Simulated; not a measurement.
# GaP: a closer look at a trial structure

Program: an electronic-structure code. Level of theory: DFT PBE, scalar-relativistic, plane waves, PAW. These are calculated values, not measurements.

## (1) The starting structure

It takes space group Pm-3m (No. 221, cubic). Conventional cell: a = 4.942 Å, b = 4.942 Å, c = 4.942 Å, α = 90.00°, β = 90.00°, γ = 90.00°. Around Ga (site symmetry 4/mmm) lie 4 P at 2.47 Å. P (site symmetry 4/mmm) has 4 Ga at 2.47 Å as nearest neighbours.

As a file:

```cif
data_structure
_symmetry_space_group_name_H-M 'Pm-3m'
_symmetry_Int_Tables_number 221
_cell_length_a 4.9419
_cell_length_b 4.9419
_cell_length_c 4.9419
_cell_angle_alpha 90.000
_cell_angle_beta 90.000
_cell_angle_gamma 90.000
_cell_volume 120.70
loop_
_atom_site_label
_atom_site_type_symbol
_atom_site_symmetry_multiplicity
_atom_site_Wyckoff_symbol
_atom_site_fract_x
_atom_site_fract_y
_atom_site_fract_z
_atom_site_occupancy
Ga1 Ga 3 d 0.00000 0.50000 0.00000 1
P1 P 3 c 0.50000 0.00000 0.50000 1
```

The cell was relaxed beforehand at this level, from an invented guess; it needn't be the stable form of this composition. At a tolerance of 0.05 Å it has space group Pm-3m (No. 221); it has 20.12 Å³/atom, an uncorrected energy of +0.43 eV/atom over the elements.

## (2) Electronic structure at the relaxed geometry

The input, input.yaml:

```yaml
crystal:
  lattice:
    - [4.941932457, 0.0, 0.0]
    - [0.0, 4.941932457, 0.0]
    - [0.0, 0.0, 4.941932457]
  atoms:
    - { symbol: Ga, position: [0.0, 0.5, 0.0] }
    - { symbol: Ga, position: [0.0, 0.0, 0.5] }
    - { symbol: Ga, position: [0.5, 0.0, 0.0] }
    - { symbol: P, position: [0.5, 0.0, 0.5] }
    - { symbol: P, position: [0.5, 0.5, 0.0] }
    - { symbol: P, position: [0.0, 0.5, 0.5] }
basis:
  ecutwfc: 420
kpoints:
  mp_grid: { grid: [8, 8, 8] }
  band_path:
    path:
      - [[0.0, 0.0, 0.0], [0.0, 0.5, 0.0], [0.5, 0.5, 0.0], [0.0, 0.0, 0.0], [0.5, 0.5, 0.5], [0.0, 0.5, 0.0]]
      - [[0.5, 0.5, 0.5], [0.5, 0.5, 0.0]]
    npoints: 14
hamiltonian:
  xc: pbe
scf:
  occupations: { method: gaussian, width: 0.1 }
  n_extra_bands: 15
output:
  forces: true
  stress: true
  eigenvalues: true
  populations: true
  dos: { projected: true, de: 0.02, nscf_kmesh: { grid: [10, 10, 10] } }
  bader: true
```

The run is started by

```sh
$ dft run input.yaml --threads 1 --pin off --max-ram 2048MiB --backend cpu --events-out ev --progress --plain --runs-dir out
```

**Question.** How long does this run take on 1 thread of Arm Neoverse V1, shared host, and how much memory does it need?

About 86 s, with a peak of 0.5 GiB.
